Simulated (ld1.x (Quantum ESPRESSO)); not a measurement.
# Pseudopotential generation for Bi: TM, PBE

Task: generate the file, and judge it by its errors in other configurations, its logarithmic derivatives, its ghosts and its cutoff.

Program: ld1.x (Quantum ESPRESSO) 7.5. Reference atom: PBE, scalar-relativistic, spherical and spin-unpolarised. All values are calculated.

**1. Starting point**

Typed settings, in words:

```json
{"element": "bismuth (Bi, Z = 83)", "type": "norm-conserving Troullier–Martins (Kleinman–Bylander form)", "frozen core": "[Xe] 4f14 5d10", "valence charge": "5", "reference configuration": "6s2 6p3", "partial waves": "6s (bound): rc 2.00 bohr; 6d channel at 0.4 Ry: rc 2.05 bohr; 6p (bound): rc 2.30 bohr", "local potential": "the p channel", "core correction": "a·sin(br)/r model core inside 2.05 bohr"}
```

The outer shells as boxes (Hund's rule for the drawing; the calculation is spin-unpolarised):

```
[Xe] core
4f [↑↓][↑↓][↑↓][↑↓][↑↓][↑↓][↑↓]
5d [↑↓][↑↓][↑↓][↑↓][↑↓]
6s [↑↓]
6p [↑ ][↑ ][↑ ]
```

The nodes and maxima of the atom's own shells, from an earlier all-electron run, set the scale for the radii.

All-electron outer shells of the reference configuration (PBE, scalar-relativistic, ld1.x):

```tsv
shell	level (eV)	outermost node (bohr)	outermost maximum (bohr)
5p	-95.86	0.48	0.86
5d	-27.08	0.51	1.03
6s	-14.48	0.98	1.88
6p	-4.57	1.14	2.44
```

**2. Generation**

Bi.in

```
 &input
   title='Bi', zed=83., rel=1, dft='PBE', iswitch=3,
   config='[Xe] 4f14 5d10 6s2 6p3 6d-2',
   nld=3, rlderiv=2.50, eminld=-3.0, emaxld=5.0, deld=0.02
 /
 &inputp
   pseudotype=2, tm=.true., lloc=1,
   nlcc=.true., rcore=2.05,
   file_pseudopw='Bi.UPF', file_wfcaegen='ae.wfc', file_wfcncgen='nc.wfc', file_beta='beta', file_chi='chi'
 /
3
6S  1  0   2.00   0.00  2.00  2.00  0.0
6D  3  2  -2.00   0.40  2.05  2.05  0.0
6P  2  1   3.00   0.00  2.30  2.30  0.0
 &test
   configts(1)='6s2 6p3'
 /
```

Launch:

```console
$ ld1.x < Bi.in > Bi.out
```

Output in Bi.out (without the banner and most projector matrices):

```text
     Program LD1 v.7.5
     --------------------------- All-electron run ----------------------------

     Bi
     scalar relativistic calculation

     atomic number is 83.00
     dft =PBE   lsd =0 sic =0 latt =0  beta=0.20 tr2=1.0E-14
     Exchange-correlation= PBE
                           (   1   4   3   4   0   0   0)
     mesh =1283 r(mesh) = 100.09897 a.u. xmin = -7.00 dx = 0.01250
     1 Ry =  13.60569312 eV, c = 137.03599908

     n l     nl                  e(Ry)          e(Ha)          e(eV)
     1 0     1S 1( 2.00)     -6665.5073     -3332.7537    -90688.8472
     2 0     2S 1( 2.00)     -1197.5885      -598.7943    -16294.0217
     2 1     2P 1( 6.00)     -1024.1629      -512.0815    -13934.4465
     3 0     3S 1( 2.00)      -289.0843      -144.5421     -3933.1922
     3 1     3P 1( 6.00)      -239.5522      -119.7761     -3259.2741
     4 0     4S 1( 2.00)       -66.3549       -33.1775      -902.8047
     4 1     4P 1( 6.00)       -50.1307       -25.0653      -682.0624
     3 2     3D 1(10.00)      -189.8837       -94.9419     -2583.5000
     5 0     5S 1( 2.00)       -11.5973        -5.7987      -157.7897
     5 1     5P 1( 6.00)        -7.0454        -3.5227       -95.8579
     4 2     4D 1(10.00)       -31.6089       -15.8044      -430.0605
     4 3     4F 1(14.00)       -11.2154        -5.6077      -152.5933
     5 2     5D 1(10.00)        -1.9905        -0.9953       -27.0822
     6 0     6S 1( 2.00)        -1.0640        -0.5320       -14.4766
     6 1     6P 1( 3.00)        -0.3359        -0.1680        -4.5707

     final scf error:  3.7E-15 reached in  29 iterations

     Etot =  -43061.551493 Ry,  -21530.775746 Ha, -585882.255012 eV

     Ekin =   48864.622193 Ry,   24432.311096 Ha,  664837.054127 eV
     Encl = -107661.855134 Ry,  -53830.927567 Ha,-1464814.162009 eV
     Eh   =   16524.784288 Ry,    8262.392144 Ha,  224831.143949 eV
     Exc  =    -789.102840 Ry,    -394.551420 Ha,  -10736.291080 eV

     normalization and overlap integrals

     s(1S/1S) =  1.000000  <r> =   0.0158  <r2> =    0.0003  r(max) =   0.0096
     s(2S/2S) =  1.000000  <r> =   0.0665  <r2> =    0.0052  r(max) =   0.0561
     s(2P/2P) =  1.000000  <r> =   0.0605  <r2> =    0.0045  r(max) =   0.0471
     s(3S/3S) =  1.000000  <r> =   0.1716  <r2> =    0.0337  r(max) =   0.1582
     s(3P/3P) =  1.000000  <r> =   0.1737  <r2> =    0.0350  r(max) =   0.1582
     s(4S/4S) =  1.000000  <r> =   0.3770  <r2> =    0.1603  r(max) =   0.3565
     s(4P/4P) =  1.000000  <r> =   0.4026  <r2> =    0.1841  r(max) =   0.3748
     s(3D/3D) =  1.000000  <r> =   0.1575  <r2> =    0.0290  r(max) =   0.1295
     s(5S/5S) =  1.000000  <r> =   0.8309  <r2> =    0.7730  r(max) =   0.7739
     s(5P/5P) =  1.000000  <r> =   0.9481  <r2> =    1.0130  r(max) =   0.8553
     s(4D/4D) =  1.000000  <r> =   0.4225  <r2> =    0.2059  r(max) =   0.3795
     s(4F/4F) =  1.000000  <r> =   0.4410  <r2> =    0.2322  r(max) =   0.3434
     s(5D/5D) =  1.000000  <r> =   1.2346  <r2> =    1.7660  r(max) =   1.0316
     s(6S/6S) =  1.000000  <r> =   2.1725  <r2> =    5.3476  r(max) =   1.8798
     s(6P/6P) =  1.000000  <r> =   3.0603  <r2> =   10.8777  r(max) =   2.4441

     ------------------------ End of All-electron run ------------------------

     --------------------- Generating NC pseudopotential ---------------------

      Generating local pot.: lloc=1, matching radius rcloc =   2.3000

      Computing core charge for nlcc:

       r > 2.05 : true rho core
       r < 2.05 : rho core = a sin(br)/r    a=   2.11  b=   1.33

      Integrated core pseudo-charge :   4.09

      Wfc   6S  rcut= 1.976  Using Troullier-Martins method

      Wfc   6D  rcut= 2.026  Using Troullier-Martins method

     ------------------- End of pseudopotential generation -------------------

     [... the all-electron block is printed once more ...]


     Computing logarithmic derivative in   2.49036
     Computing logarithmic derivative in   2.49036
     Computing the partial wave expansion
     R is outside the sphere for l=    0 j= 0.00
       no projector for channel:   1
     R is outside the sphere for l=    2 j= 0.00

     ---------------------- Testing the pseudopotential ----------------------

     Bi
     scalar relativistic calculation

     atomic number is 83.00   valence charge is  5.00
     dft =PBE   lsd =0 sic =0 latt =0  beta=0.20 tr2=1.0E-14
     mesh =1283 r(mesh) = 100.09897 xmin = -7.00 dx = 0.01250

     n l     nl             e AE (Ry)        e PS (Ry)    De AE-PS (Ry)
     1 0     6S   1( 2.00)       -1.06401       -1.06402        0.00001
     2 1     6P   1( 3.00)       -0.33594       -0.33594        0.00000

     eps = 7.3E-15  iter =  7

     Etot =  -43061.551493 Ry,  -21530.775746 Ha, -585882.255012 eV
     Etotps =   -14.227181 Ry,      -7.113591 Ha,    -193.570663 eV

     Ekin =       3.168147 Ry,       1.584074 Ha,      43.104839 eV
     Encl =     -18.532114 Ry,      -9.266057 Ha,    -252.142258 eV
     Ehrt =       8.370027 Ry,       4.185014 Ha,     113.880021 eV
     Ecxc =      -6.434158 Ry,      -3.217079 Ha,     -87.541183 eV
     (Ecc =      -3.179813 Ry,      -1.589907 Ha,     -43.263560 eV)
     Epseu=      -0.799083 Ry,      -0.399542 Ha,     -10.872081 eV

     ---------------------- End of pseudopotential test ----------------------
```

Wall time 1.2 s (1 thread of Neoverse-V2, shared host). This counts the later configuration tests of the new file too.

Partial waves on a coarse radial grid (AE all-electron, PS pseudo):

| r (bohr) | 6s AE | 6s PS | 6p AE | 6p PS |
| --- | --- | --- | --- | --- |
| 0.115 | -0.1773 | 0.0151 | -0.1221 | 0.0018 |
| 0.230 | 0.1551 | 0.0317 | 0.0867 | 0.0073 |
| 0.345 | 0.2140 | 0.0514 | 0.1698 | 0.0167 |
| 0.460 | -0.0938 | 0.0759 | 0.0054 | 0.0301 |
| 0.575 | -0.3417 | 0.1075 | -0.1777 | 0.0480 |
| 0.690 | -0.3980 | 0.1484 | -0.2750 | 0.0707 |
| 0.805 | -0.2987 | 0.2009 | -0.2784 | 0.0988 |
| 0.920 | -0.1158 | 0.2662 | -0.2139 | 0.1327 |
| 1.035 | 0.0920 | 0.3443 | -0.1112 | 0.1724 |
| 1.150 | 0.2881 | 0.4321 | 0.0065 | 0.2180 |
| 1.265 | 0.4542 | 0.5240 | 0.1242 | 0.2687 |
| 1.380 | 0.5842 | 0.6116 | 0.2330 | 0.3232 |
| 1.495 | 0.6784 | 0.6865 | 0.3287 | 0.3794 |
| 1.610 | 0.7407 | 0.7422 | 0.4097 | 0.4349 |
| 1.725 | 0.7761 | 0.7762 | 0.4761 | 0.4867 |
| 1.840 | 0.7895 | 0.7895 | 0.5288 | 0.5323 |
| 1.955 | 0.7859 | 0.7859 | 0.5692 | 0.5700 |
| 2.070 | 0.7693 | 0.7693 | 0.5986 | 0.5987 |
| 2.185 | 0.7432 | 0.7432 | 0.6186 | 0.6186 |
| 2.300 | 0.7104 | 0.7104 | 0.6305 | 0.6305 |
| 2.415 | 0.6731 | 0.6731 | 0.6356 | 0.6356 |
| 2.530 | 0.6332 | 0.6332 | 0.6349 | 0.6349 |
| 2.645 | 0.5921 | 0.5921 | 0.6295 | 0.6295 |
| 2.760 | 0.5508 | 0.5508 | 0.6203 | 0.6203 |
| 2.875 | 0.5100 | 0.5100 | 0.6081 | 0.6081 |
| 2.990 | 0.4705 | 0.4705 | 0.5933 | 0.5933 |

(Continued in part 2 of 2.)
